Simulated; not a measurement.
# Hf3Te2: a trial structure relaxed

Aim: relax a trial structure of Hf3Te2 and see where it ends.

Method: DFT PBE, scalar-relativistic, plane waves, PAW.

3 further runs of the same task are left out: 2 that didn't finish, 1 set aside as unsound or not needed.

## Step 1: The structure to begin with

It takes space group P4/mmm (No. 123, tetragonal). The conventional cell has a = 4.898 Å, b = 4.898 Å, c = 5.881 Å, α = 90.00°, β = 90.00°, γ = 90.00°. Hf (site symmetry 4/mmm) has 4 Hf at 2.45 Å as nearest neighbours. Hf (site symmetry mmm) has 2 Hf at 2.45 Å and 4 Te at 2.84 Å as nearest neighbours. Te (site symmetry 4mm) is surrounded by 4 Hf at 2.84 Å and 2 Te at 2.86 to 3.02 Å.

Coordinates:

```xyz
5
Lattice="4.8975 0.0000 0.0000 0.0000 4.8975 0.0000 0.0000 0.0000 5.8805" Properties=species:S:1:pos:R:3 pbc="T T T"
Hf    2.4488    2.4488    0.0000
Hf    0.0000    2.4488    0.0000
Hf    2.4488    0.0000    0.0000
Te    0.0000    0.0000    1.4315
Te    0.0000    0.0000    4.4490
```

A structure generator made this guess: random cell by space group and Wyckoff sites (P4/mmm, No. 123). The dimensions are guesses.

## Step 2: The guess as it stands, on a coarse mesh

Input file input.yaml:

```yaml
crystal:
  lattice:
    - [4.89750303, 0.0, 0.0]
    - [0.0, 4.89750303, 0.0]
    - [0.0, 0.0, 5.88050385]
  atoms:
    - { symbol: Hf, position: [0.5, 0.5, 0.0] }
    - { symbol: Hf, position: [0.0, 0.5, 0.0] }
    - { symbol: Hf, position: [0.5, 0.0, 0.0] }
    - { symbol: Te, position: [0.0, 0.0, 0.24342664] }
    - { symbol: Te, position: [0.0, 0.0, 0.75657336] }
basis:
  ecutwfc: 420
kpoints:
  mp_grid: { grid: [4, 4, 4] }
hamiltonian:
  xc: pbe
scf:
  occupations: { method: gaussian, width: 0.1 }
  lower_state_search: "off"
output:
  forces: true
  stress: true
  eigenvalues: true
```

On the command line:

```sh
> dft run input.yaml --threads 1 --pin off --max-ram 2560MiB --backend cpu --events-out ev --progress --plain --runs-dir out
```

The log of the run, shortened:

```text
[...]
SCF converged after 9 iterations
Free energy (F): -61118.277068 eV
[...]
E sigma→0 (E₀):  -61118.263897 eV
Entropy (-TS):   -0.026341 eV (-5.268 meV/atom)
Fermi energy:    13.581495 eV
[...]
--- Forces (eV/Å), atoms counted from 1 ---
  atom   1  Hf     0.00000000     0.00000000     0.00000000
  atom   2  Hf     0.00000000     0.00000000     0.00000000
  atom   3  Hf    -0.00000000     0.00000000     0.00000000
  atom   4  Te     0.00000000     0.00000000     3.60329525
  atom   5  Te     0.00000000     0.00000000    -3.60329525
[...]
--- Stress (GPa, compression-positive) ---
       21.471668       0.000000       0.000000
        0.000000      21.471668       0.000000
        0.000000       0.000000      15.448732
  P = ⅓ Tr σ = 19.4640 GPa (194.640 kbar)
--- Band table (eV; the first three rows and the last of 18) ---
[...]
```

It took 5 s on 1 thread of Intel Xeon 6975P-C (Granite Rapids), shared host; peak memory 0.53 GiB.

The probe gives pressure 19.5 GPa, largest force 3.60 eV/Å, gap on this mesh none (metal). A cheap, loose relaxation comes first.

[end of part 1 of 4]
